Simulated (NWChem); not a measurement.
Isomers of CH3F3Si, each optimised at PBE0/def2-SVP with NWChem, gas phase unless a solvent is named. Flexible species stand in one conformer each, which need not be the lowest.  Relative energies count from the lowest isomer at each level and are electronic, without zero-point energy, on those geometries.

A: F[SiH](F)CF
B: FC(F)(F)[SiH3]
C: F[SiH2]C(F)F
D: C[Si](F)(F)F

| quantity | A | B | C | D |
|---|---|---|---|---|
| relative energy, PBE0/def2-SVP (kcal/mol) | 63.3 | 130.4 | 106.4 | 0.0 |
| relative energy, BLYP/def2-SVP (kcal/mol) | 60.6 | 127.9 | 102.7 | 0.0 |
| relative energy, PBE0/def2-SVP (kcal/mol) | 63.3 | 130.4 | 106.4 | 0.0 |
| dipole (D), PBE0/def2-SVP | 2.88 | 1.94 | 2.70 | 2.60 |
| highest harmonic frequency (cm⁻¹), PBE0/def2-SVP | 3098 | 2280 | 3033 | 3184 |
